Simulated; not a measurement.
# NbCr2: one candidate structure, part 2 of 4

Aim: relax NbCr2 from this start, 2H molybdenite type (P6_3/mmc, No. 194), and see where it ends.

DFT PBE, scalar-relativistic, plane waves, PAW.

## (3) Rough relaxation on the coarse mesh

input.yaml reads:

```yaml
crystal:
  lattice:
    - [2.8835428729, 0.0, 0.0]
    - [-1.4417714365, 2.4972213809, 0.0]
    - [0.0, 0.0, 11.2157993229]
  atoms:
    - { symbol: Nb, position: [0.3333333333, 0.6666666667, 0.25] }
    - { symbol: Nb, position: [0.6666666667, 0.3333333333, 0.75] }
    - { symbol: Cr, position: [0.3333333333, 0.6666666667, 0.6275], spin: 0.84 }
    - { symbol: Cr, position: [0.6666666667, 0.3333333333, 0.1275], spin: 0.84 }
    - { symbol: Cr, position: [0.3333333333, 0.6666666667, 0.8725], spin: 0.84 }
    - { symbol: Cr, position: [0.6666666667, 0.3333333333, 0.3725], spin: 0.84 }
basis:
  ecutwfc: 420
kpoints:
  mp_grid: { grid: [6, 6, 2] }
hamiltonian:
  xc: pbe
scf:
  occupations: { method: gaussian, width: 0.1 }
  lower_state_search: "off"
output:
  forces: true
  stress: true
  eigenvalues: true
  populations: true
magnetization:
  spin_polarized: true
relax:
  adjacent_minimum: "off"
  f_tol: 0.04
  max_steps: 70
  cell: { stress_tol: 0.4 }
```

Run with:

```sh
$ dft run input.yaml --threads 1 --pin off --max-ram 2560MiB --backend cpu --events-out ev --progress --plain --runs-dir out
```

Standard output:

```text
Warning: RAYON_NUM_THREADS=1 ignored (pool sized by the plan → 1); use --threads N
Engine: dft, x86_64-unknown-linux-gnu
Pseudopotentials: kind: paw
Pseudopotential: Nb, paw, valence charge 13, recommended cutoff 420 eV (normal), Nb.paw
Pseudopotential: Cr, paw, valence charge 14, recommended cutoff 420 eV (normal), Cr.paw
Functional definition: PBE
  parameter kappa = 0.804
  parameter beta = 0.06672455060314922
  exchange = pbe_x(kappa = kappa, mu = beta*pi^2/3)
  correlation = pbe_c(beta = beta)
Crystal: 6 atoms, lattice volume = 80.763 Å³
Basis set: ecut = 420 eV, 1597 PW (Γ), exchange–correlation on 40×40×150 points (8 copies of the dense FFT grid, shifted against one another)
Bands: 52, of which v1, the nominal top of the filled ones, is band 41 counted from 1 (40 counted from 0)
Symmetry: 24 space group operations
Space group: P63/mmc (ITA 194), of the structure as read, at distance tolerance 4.3e-5 Å
Magnetic group: BNS 194.263 (UNI 1493), of the structure as read, at distance tolerance 4.3e-5 Å
k-points: 14 of 72
Non-local potential: Nb, projectors of the file, l = 0: 3, l = 1: 2, l = 2: 2, l = 3: 1
Non-local potential: Cr, projectors of the file, l = 0: 3, l = 1: 2, l = 2: 3, l = 3: 1
PAW form: soft (Blöchl's): semilocal exchange-correlation on the pseudo side does not see the compensation charge
PAW one-centre angular grid: Nb, 590 points (default); XC on 64 Gauss nodes
PAW one-centre angular grid: Cr, 590 points (default); XC on 64 Gauss nodes
Initial density: superposition of atomic densities (chi_scale 0.1, normalization cell)
Starting moments: Σ|m| = 3.36 μB on 4 of 6 sites
Initial wavefunctions: pseudopotential atomic-orbital guess
Functional: x = pbe(κ = 0.804, μ = 0.2195149727645171), c = pbe(β = 0.06672455060314922)
SCF iter   1: F=—  HF=-22609.223840 eV  |F-HF|=—  |Δ(HF+E_count)|=         —  Δρ=1.41e-1 (↑1.41e-1 ↓9.28e-2)  dr2=7.05e1  dr2_m=5.85e-1  M=2.287 μB ∫|m|=2.351 μB  β_m=0.30  ethr=3.10e-3  ⟨swp⟩=6.6  Hψ=5139  notcnv=0
preconditioner: auto → Kerker (q_TF=auto, 2.735 Å⁻¹)  [metal: Δε(μ)=0.029 eV  Ē_g=5.180 eV  σ=0.100 eV  W_gap=0.16  n_scr=26 (ndim 8)  ℏωp=24.1 eV  f_vac=0.000  D(μ)=7.84/eV (n_scr^D=80)]
spin=Collinear: Kerker preconditioning applied to the charge; magnetization (m = ρ↑ − ρ↓) channel mixes plain (no charge-response kernel on spin).
SCF iter   2: F=—  HF=-22601.668753 eV  |F-HF|=—  |Δ(HF+E_count)|=    7.56e0  Δρ=3.26e-2 (↑3.26e-2 ↓3.09e-2)  dr2=7.67e0  dr2_m=3.69e-2  M=2.750 μB ∫|m|=2.874 μB  β_m=0.30  ethr=3.10e-3  ⟨swp⟩=3.4  Hψ=3352  notcnv=0  defer=96
SCF iter   3: F=—  HF=-22600.918972 eV  |F-HF|=—  |Δ(HF+E_count)|=   7.50e-1  Δρ=2.30e-2 (↑2.30e-2 ↓2.28e-2)  dr2=3.96e0  dr2_m=1.68e-2  M=2.764 μB ∫|m|=2.907 μB  β_m=0.30  ethr=3.10e-3  ⟨swp⟩=2.3  Hψ=1875  notcnv=0  defer=85
SCF iter   4: F=—  HF=-22600.171979 eV  |F-HF|=—  |Δ(HF+E_count)|=   7.47e-1  Δρ=6.97e-3 (↑6.85e-3 ↓6.97e-3)  dr2=9.83e-2  dr2_m=1.03e-2  M=2.740 μB ∫|m|=2.901 μB  β_m=1.00  ethr=3.10e-3  ⟨swp⟩=3.0  Hψ=2357  notcnv=0  defer=85
SCF iter   5: F=—  HF=-22600.145374 eV  |F-HF|=—  |Δ(HF+E_count)|=   2.66e-2  Δρ=5.55e-3 (↑5.55e-3 ↓4.05e-3)  dr2=6.70e-2  dr2_m=1.98e-3  M=2.787 μB ∫|m|=2.996 μB  β_m=1.00  ethr=1.20e-4  ⟨swp⟩=2.2  Hψ=2258  notcnv=0  defer=84
SCF iter   6: F=—  HF=-22600.114147 eV  |F-HF|=—  |Δ(HF+E_count)|=   3.12e-2  Δρ=2.96e-3 (↑1.76e-3 ↓2.96e-3)  dr2=2.59e-2  dr2_m=7.10e-4  M=2.835 μB ∫|m|=3.056 μB  β_m=1.00  ethr=8.17e-5  ⟨swp⟩=2.0  Hψ=2744  notcnv=0  defer=84
SCF iter   7: F=—  HF=-22600.115162 eV  |F-HF|=—  |Δ(HF+E_count)|=   1.01e-3  Δρ=2.29e-3 (↑1.39e-3 ↓2.29e-3)  dr2=1.15e-2  dr2_m=3.60e-4  M=2.872 μB ∫|m|=3.098 μB  β_m=1.00  ethr=3.16e-5  ⟨swp⟩=1.2  Hψ=1384  notcnv=0  defer=84
SCF iter   8: F=—  HF=-22600.113602 eV  |F-HF|=—  |Δ(HF+E_count)|=   1.56e-3  Δρ=9.54e-4 (↑4.90e-4 ↓9.54e-4)  dr2=6.17e-4  dr2_m=2.54e-4  M=2.901 μB ∫|m|=3.130 μB  β_m=0.30  ethr=1.40e-5  ⟨swp⟩=2.4  Hψ=2205  notcnv=0  defer=84
Mixer restart at iter 8: flushing history
spin-set hold released at iteration 8 (site moments contracting): the magnetisation degrees of freedom join the quasi-Newton model from the next iteration; the mixer history was flushed
SCF iter   9: F=—  HF=-22600.114488 eV  |F-HF|=—  |Δ(HF+E_count)|=   8.86e-4  Δρ=1.00e-3 (↑6.14e-4 ↓1.00e-3)  dr2=3.66e-4  dr2_m=4.13e-4  M=2.917 μB ∫|m|=3.148 μB  β_m=0.51  ethr=7.53e-7  ⟨swp⟩=1.8  Hψ=1501  notcnv=0  defer=84
SCF iter  10: F=—  HF=-22600.116052 eV  |F-HF|=—  |Δ(HF+E_count)|=   1.56e-3  Δρ=1.18e-3 (↑1.18e-3 ↓9.39e-4)  dr2=9.22e-5  dr2_m=8.16e-4  M=2.990 μB ∫|m|=3.228 μB  β_m=0.82  ethr=4.47e-7  ⟨swp⟩=2.6  Hψ=2800  notcnv=0  defer=84
SCF iter  11: F=—  HF=-22600.116484 eV  |F-HF|=—  |Δ(HF+E_count)|=   4.32e-4  Δρ=1.20e-3 (↑7.13e-4 ↓1.20e-3)  dr2=2.80e-4  dr2_m=6.62e-4  M=3.033 μB ∫|m|=3.276 μB  β_m=0.11  ethr=1.12e-7  ⟨swp⟩=2.4  Hψ=2507  notcnv=0  defer=84
SCF iter  12: F=—  HF=-22600.116672 eV  |F-HF|=—  |Δ(HF+E_count)|=   1.88e-4  Δρ=9.75e-4 (↑8.07e-4 ↓9.75e-4)  dr2=4.73e-5  dr2_m=5.84e-4  M=3.063 μB ∫|m|=3.309 μB  β_m=0.22  ethr=1.12e-7  ⟨swp⟩=2.6  Hψ=2462  notcnv=0  defer=84
SCF iter  13: F=—  HF=-22600.116894 eV  |F-HF|=—  |Δ(HF+E_count)|=   2.22e-4  Δρ=7.81e-4 (↑7.02e-4 ↓7.81e-4)  dr2=2.35e-4  dr2_m=3.75e-4  M=3.144 μB ∫|m|=3.399 μB  β_m=0.30  ethr=5.77e-8  ⟨swp⟩=3.0  Hψ=2969  notcnv=0  defer=84
SCF iter  14: F=—  HF=-22600.117674 eV  |F-HF|=—  |Δ(HF+E_count)|=   7.80e-4  Δρ=4.85e-4 (↑4.85e-4 ↓4.33e-4)  dr2=3.02e-5  dr2_m=1.50e-4  M=3.253 μB ∫|m|=3.518 μB  β_m=0.74  ethr=5.77e-8  ⟨swp⟩=3.0  Hψ=2974  notcnv=0  defer=84
SCF iter  15: F=—  HF=-22600.117968 eV  |F-HF|=—  |Δ(HF+E_count)|=   2.94e-4  Δρ=1.66e-4 (↑1.42e-4 ↓1.66e-4)  dr2=4.69e-5  dr2_m=6.85e-6  M=3.383 μB ∫|m|=3.661 μB  β_m=0.87  ethr=3.68e-8  ⟨swp⟩=3.0  Hψ=3069  notcnv=0  defer=84
SCF iter  16: F=—  HF=-22600.117975 eV  |F-HF|=—  |Δ(HF+E_count)|=   6.90e-6  Δρ=1.23e-4 (↑1.23e-4 ↓6.84e-5)  dr2=3.19e-6  dr2_m=6.57e-6  M=3.358 μB ∫|m|=3.634 μB  β_m=0.93  ethr=3.68e-8  ⟨swp⟩=2.9  Hψ=2797  notcnv=0  defer=84
SCF iter  17: F=—  HF=-22600.117982 eV  |F-HF|=—  |Δ(HF+E_count)|=   7.68e-6  Δρ=2.53e-5 (↑2.53e-5 ↓2.47e-5)  dr2=4.14e-8  dr2_m=4.56e-7  M=3.385 μB ∫|m|=3.664 μB  β_m=0.96  ethr=1.22e-10  ⟨swp⟩=9.6  Hψ=7960  notcnv=0
iter 18 did not close the SCF: its close was put off until two iterations running show no level that it waits for move by more than its bar (scf_convergence_deferred on its scf_iter line)
SCF iter  18: F=-22600.117983 eV  HF=-22600.117983 eV  |F-HF|=1.85e-8  |Δ(HF+E_count)|=   6.10e-7  Δρ=3.51e-6 (↑3.48e-6 ↓3.51e-6)  dr2=3.02e-8  dr2_m=2.86e-9  M=3.380 μB ∫|m|=3.658 μB  β_m=0.98  ethr=5.04e-11  ⟨swp⟩=5.7  Hψ=5228  notcnv=0
iter 19 did not close the SCF: its close was put off for a magnetic moment that had not settled (scf_convergence_deferred on its scf_iter line)
SCF iter  19: F=-22600.117983 eV  HF=-22600.117983 eV  |F-HF|=1.08e-9  |Δ(HF+E_count)|=   6.58e-9  Δρ=4.00e-6 (↑2.90e-6 ↓4.00e-6)  dr2=2.25e-9  dr2_m=8.39e-9  M=3.381 μB ∫|m|=3.659 μB  β_m=0.89  ethr=3.68e-11  ⟨swp⟩=1.9  Hψ=4788  notcnv=0
SCF iter  20: F=-22600.117983 eV  HF=-22600.117983 eV  |F-HF|=7.28e-12  |Δ(HF+E_count)|=   9.74e-9  Δρ=1.72e-6 (↑1.06e-6 ↓1.72e-6)  dr2=5.11e-10  dr2_m=1.39e-9  M=3.380 μB ∫|m|=3.658 μB  ethr=2.74e-12  ⟨swp⟩=1.0  Hψ=4240  notcnv=0
SCF 1 converged in 20 iterations: F = -22600.117983 eV  dr2 = 5.11e-10
relax step   1: F+E_penalty+E_count = -22600.11798295 eV  Δ(F+E_penalty+E_count) = +0.000e0 eV  max|allowed force component| = 9.248e0 eV/Å  Δτ_max = 0.0000 Å  P = +76.425 GPa  Ω = 80.763 Å³  (20 SCF iters, dr2 threshold 1.00e-7 eV, accepted)
[... from here on, the SCF cycles and remarks between the steps are left out ...]
relax step   2: F+E_penalty+E_count = -22607.47211186 eV  Δ(F+E_penalty+E_count) = -7.354e0 eV  max|allowed force component| = 4.946e0 eV/Å  Δτ_max = 0.1866 Å  P = +22.963 GPa  Ω = 88.760 Å³  energy of the carried Pulay correction = -4.217e-3 eV  (12 SCF iters, dr2 threshold 6.00e-7 eV, accepted)
relax step   3: F+E_penalty+E_count = -22610.51878289 eV  Δ(F+E_penalty+E_count) = -3.047e0 eV  max|allowed force component| = 2.700e0 eV/Å  Δτ_max = 0.1948 Å  P = +4.341 GPa  Ω = 88.388 Å³  energy of the carried Pulay correction = -4.029e-3 eV  (12 SCF iters, dr2 threshold 6.00e-7 eV, accepted)
relax step   4: F+E_penalty+E_count = -22611.34726190 eV  Δ(F+E_penalty+E_count) = -8.285e-1 eV  max|allowed force component| = 1.817e0 eV/Å  Δτ_max = 0.0894 Å  P = -2.621 GPa  Ω = 89.122 Å³  energy of the carried Pulay correction = -4.398e-3 eV  (17 SCF iters, dr2 threshold 6.00e-7 eV, accepted)
relax step   5: F+E_penalty+E_count = -22612.30424087 eV  Δ(F+E_penalty+E_count) = -9.570e-1 eV  max|allowed force component| = 3.735e-1 eV/Å  Δτ_max = 0.1994 Å  P = +9.840 GPa  Ω = 82.712 Å³  energy of the carried Pulay correction = -1.066e-3 eV  (12 SCF iters, dr2 threshold 6.00e-7 eV, accepted)
relax step   6: F+E_penalty+E_count = -22612.54184798 eV  Δ(F+E_penalty+E_count) = -2.376e-1 eV  max|allowed force component| = 1.636e-1 eV/Å  Δτ_max = 0.0320 Å  P = +5.088 GPa  Ω = 84.462 Å³  energy of the carried Pulay correction = -2.001e-3 eV  (10 SCF iters, dr2 threshold 6.00e-7 eV, accepted)
relax step   7: F+E_penalty+E_count = -22612.71664169 eV  Δ(F+E_penalty+E_count) = -1.748e-1 eV  max|allowed force component| = 4.105e-1 eV/Å  Δτ_max = 0.0156 Å  P = -2.512 GPa  Ω = 86.995 Å³  energy of the carried Pulay correction = -3.321e-3 eV  (11 SCF iters, dr2 threshold 6.00e-7 eV, accepted)
relax step   8: F+E_penalty+E_count = -22612.79100206 eV  Δ(F+E_penalty+E_count) = -7.436e-2 eV  max|allowed force component| = 2.003e-1 eV/Å  Δτ_max = 0.0094 Å  P = -1.688 GPa  Ω = 86.487 Å³  energy of the carried Pulay correction = -3.059e-3 eV  (11 SCF iters, dr2 threshold 6.00e-7 eV, accepted)
relax step   9: F+E_penalty+E_count = -22612.89986496 eV  Δ(F+E_penalty+E_count) = -1.089e-1 eV  max|allowed force component| = 2.459e-1 eV/Å  Δτ_max = 0.0106 Å  P = +0.898 GPa  Ω = 84.916 Å³  energy of the carried Pulay correction = -2.241e-3 eV  (10 SCF iters, dr2 threshold 6.00e-7 eV, accepted)
relax step  10: F+E_penalty+E_count = -22612.90659640 eV  Δ(F+E_penalty+E_count) = -6.731e-3 eV  max|allowed force component| = 4.695e-2 eV/Å  Δτ_max = 0.0124 Å  P = -0.617 GPa  Ω = 85.891 Å³  energy of the carried Pulay correction = -2.750e-3 eV  (10 SCF iters, dr2 threshold 6.00e-7 eV, accepted)
relax step  11: F+E_penalty+E_count = -22612.90822731 eV  Δ(F+E_penalty+E_count) = -1.631e-3 eV  max|allowed force component| = 3.037e-2 eV/Å  Δτ_max = 0.0013 Å  P = +0.129 GPa  Ω = 85.494 Å³  energy of the carried Pulay correction = -2.544e-3 eV  (8 SCF iters, dr2 threshold 6.00e-7 eV, accepted)
relax step  12: F+E_penalty+E_count = -22612.90874151 eV  Δ(F+E_penalty+E_count) = -5.142e-4 eV  max|allowed force component| = 2.514e-3 eV/Å  Δτ_max = 0.0001 Å  P = +0.003 GPa  Ω = 85.566 Å³  energy of the carried Pulay correction = -2.581e-3 eV  (6 SCF iters, dr2 threshold 4.18e-7 eV, accepted)
relax step  13: F+E_penalty+E_count = -22612.93906780 eV  Δ(F+E_penalty+E_count) = -3.033e-2 eV  max|allowed force component| = 3.057e-3 eV/Å  Δτ_max = 0.0000 Å  P = +0.640 GPa  Ω = 85.566 Å³  stress off target by 1.66e0 GPa  SCF on the basis re-selected at this cell (its energy is not comparable with the rows above)  (7 SCF iters)
relax step  14: F+E_penalty+E_count = -22612.94250801 eV  Δ(F+E_penalty+E_count) = -3.440e-3 eV  max|allowed force component| = 3.554e-3 eV/Å  Δτ_max = 0.0041 Å  P = +0.108 GPa  Ω = 85.913 Å³  energy of the carried Pulay correction = -1.347e-4 eV  (8 SCF iters, dr2 threshold 6.00e-7 eV, accepted)
relax step  15: F+E_penalty+E_count = -22612.94269859 eV  Δ(F+E_penalty+E_count) = -1.906e-4 eV  max|allowed force component| = 3.749e-3 eV/Å  Δτ_max = 0.0000 Å  P = +0.105 GPa  Ω = 85.913 Å³  stress off target by 2.31e-1 GPa  SCF on the basis re-selected at this cell (its energy is not comparable with the rows above)  (4 SCF iters)
basis re-selected at this cell: Δ(F+E_penalty+E_count) = -1.906e-4 eV, ΔP = -0.003 GPa vs the last step (what re-selecting the basis moved, of the pressure what is left beyond the Pulay correction that the steps carried, after the strain that the cell walked since its last selection, with what the two solves' SCF thresholds leave and, on support functions, any second-order correction that the steps lacked; it is no measure of the basis error at this ecutwfc). This SCF's stress stands 2.31e-1 GPa from its target on what of the cell is left free (relax.cell.stress_tol is 4.00e-1 GPa) and its largest allowed force component is 3.75e-3 eV/Å (relax.f_tol is 4.00e-2 eV/Å): within both
SCF converged after 4 iterations
Magnetization: -0.0000 μB (41.0000 up, 41.0000 down)
Absolute magnetization: 0.0000 μB (∫|ρ↑−ρ↓|, with the PAW one-centre terms)
Spin contamination: 0.0000 ħ² per cell (⟨S²⟩ above its minimum at these occupations)
Per-site moments (μB) at R_I (Å): [(1.0087731613573839e-6, 1.1465505822521984), (1.0087731616542907e-6, 1.1465505822521984), (-4.594567293535825e-6, 0.9410077509722646), (-4.594567293348487e-6, 0.9410077509722652), (-4.594567293539129e-6, 0.9410077509722652), (-4.594567293303107e-6, 0.9410077509722646)]
Free energy (F): -22612.942699 eV
Harris-Foulkes:  -22612.942699 eV  (|F-HF|=1.29e-9)
Internal energy: -22612.912643 eV  (E = F + TS)
E sigma→0 (E₀):  -22612.927671 eV
Entropy (-TS):   -0.030055 eV (-5.009 meV/atom)
Fermi energy:    17.833123 eV
--- Per-component energies (eV) ---
  E_band       = -788.941089
  E_kinetic    = 2168.074067
  E_local      = -7314.023458  (includes V_loc(G=0)·N_el)
  E_nonlocal   = 560.699356
  E_hartree    = 3058.392453
  E_xc         = -910.716033
  E_vxc        = -1139.884793  (∫ρ·V_xc dr)
  E_paw        = -10930.907218  (= ΣΔE_a)
  E_vpaw       = -1180.590333  (= ΣTr[D̂ρ^β])
  E_aug_tail   = 0.001511  (compensation charges beyond the density's cutoff)
  E_ewald      = -9244.433322
  E_smearing   = -0.030055  (= −TS)
  E_closure    = 0.000000  (closes the sum)
  Σ components = -22612.942699   (vs F -22612.942699, Δ=0.00e0)
--- Forces (eV/Å), atoms counted from 1 ---
  atom   1  Nb     0.00000000    -0.00000000     0.00000000
  atom   2  Nb    -0.00000000     0.00000000     0.00000000
  atom   3  Cr    -0.00000000    -0.00000000    -0.00374911
  atom   4  Cr     0.00000000     0.00000000    -0.00374911
  atom   5  Cr     0.00000000    -0.00000000     0.00374911
  atom   6  Cr     0.00000000     0.00000000     0.00374911
  max |Σ_I F_I| component: 2.13e-16 eV/Å
--- Stress (GPa, compression-positive) ---
        0.041962      -0.000000       0.000000
       -0.000000       0.041962       0.000000
        0.000000       0.000000       0.231018
  P = ⅓ Tr σ = 0.1050 GPa (1.050 kbar)
--- Band table (eV; the first three rows and the last of 28) ---
  k-point 0 ↑: bands = ["-53.7082", "-53.7082", "-53.3988", "-53.3988", "-36.7300", "-36.7299", "-25.2852", "-25.2818", "-24.9240", "-24.9240", "-24.9239", "-24.9239", "-24.6362", "-24.6362", "-24.6361", "-24.6361", "-24.4826", "-24.4787", "-12.8049", "-12.8030", "-11.9115", "-11.9115", "-11.9115", "-11.9115", "10.8774", "11.7367", "12.2922", "13.7319", "13.8061", "13.8792", "16.4536", "16.6394", "16.6394", "16.7167", "16.7167", "16.7434", "16.7434", "16.8003", "16.8003", "16.8121", "17.3243", "17.9218", "18.2280", "18.2280", "18.3989", "18.3989", "18.9259", "18.9259", "19.1890", "19.1890", "19.7332", "20.1187"]
[... 3 lines left out ...]
--- Relaxed structure (13 steps of the walk, 13 accepted, 2 SCFs on fresh bases) ---
  F+E_penalty+E_count = -22612.94269859 eV   max|allowed force component| = 3.749e-3 eV/Å   (the final SCF, on the basis selected at the relaxed cell)
  cell:  # Å, volume = 85.9129 Å³
    - [2.7795165630356324, 2.782607711402182e-11, 0.0]
    - [-1.3897582815419143, 2.4071319538145555, 0.0]
    - [0.0, 0.0, 12.840714757443777]
  atoms:
    - { symbol: Nb, position: [0.3333333333333333, 0.6666666666666666, 0.25] }
    - { symbol: Nb, position: [0.6666666666666666, 0.3333333333333333, 0.75] }
    - { symbol: Cr, position: [0.3333333333333333, 0.6666666666666666, 0.5631331823417075] }
    - { symbol: Cr, position: [0.6666666666666666, 0.3333333333333333, 0.06313318234170759] }
    - { symbol: Cr, position: [0.3333333333333333, 0.6666666666666666, 0.9368668176582924] }
    - { symbol: Cr, position: [0.6666666666666666, 0.3333333333333333, 0.4368668176582925] }
--- Löwdin populations: 6 sites ---
  site symbol       q [e]    m [muB]
     0     Nb     13.0553     0.0000
     1     Nb     13.0553     0.0000
     2     Cr     13.8717    -0.0000
     3     Cr     13.8717    -0.0000
     4     Cr     13.8717    -0.0000
     5     Cr     13.8717    -0.0000
  spilling = 0.004909 (of n_electrons = 82.000000)
```

Wall time 3.2 min (1 thread of Intel Xeon Platinum 8259CL at 2.50GHz (Skylake/Cascade Lake), shared host); peak memory 0.51 GiB.

Step by step:

| step | energy from step 1 (eV/cell) | largest force component (eV/Å) | pressure (GPa) | volume (Å³) |
| --- | --- | --- | --- | --- |
| 1 | 0.0000 | 9.2476 | 76.43 | 80.76 |
| 2 | -7.3541 | 4.9464 | 22.96 | 88.76 |
| 3 | -10.4008 | 2.7005 | 4.34 | 88.39 |
| 4 | -11.2293 | 1.8167 | -2.62 | 89.12 |
| 5 | -12.1863 | 0.3735 | 9.84 | 82.71 |
| 6 | -12.4239 | 0.1636 | 5.09 | 84.46 |
| 7 | -12.5987 | 0.4105 | -2.51 | 86.99 |
| 8 | -12.6730 | 0.2003 | -1.69 | 86.49 |
| 9 | -12.7819 | 0.2459 | 0.90 | 84.92 |
| 10 | -12.7886 | 0.0470 | -0.62 | 85.89 |
| 11 | -12.7902 | 0.0304 | 0.13 | 85.49 |
| 12 | -12.7908 | 0.0025 | 0.00 | 85.57 |
| 13 | -12.8211 | 0.0031 | 0.64 | 85.57 |
| 14 | -12.8245 | 0.0036 | 0.11 | 85.91 |
| 15 | -12.8247 | 0.0037 | 0.10 | 85.91 |

Step 1 is the start. Steps 13, 15 each repeat the geometry before them on a plane-wave basis chosen anew, so the energy can jump there without any move.

|  | before | after | change |
| --- | --- | --- | --- |
| a (Å) | 2.884 | 2.780 | -3.6 % |
| b (Å) | 2.884 | 2.780 | -3.6 % |
| c (Å) | 11.216 | 12.841 | +14.5 % |
| volume (Å³/atom) | 13.46 | 14.32 | +6.4 % |
| shortest distance (Å) | 2.159 | 2.281 | +5.7 % |
| space group (0.01 Å) | P6_3/mmc | P6_3/mmc | same |

The run keeps the 24 symmetry operations of the start, so it could not have lowered the symmetry.

Site by site:

| atom | Löwdin electrons |
| --- | --- |
| Nb1 | 13.06 |
| Nb2 | 13.06 |
| Cr3 | 13.87 |
| Cr4 | 13.87 |
| Cr5 | 13.87 |
| Cr6 | 13.87 |

The Löwdin counts miss 0.40 of the 82 electrons, which the atomic orbitals do not span, so they are no charges.

(Part 2 of 4 ends here.)
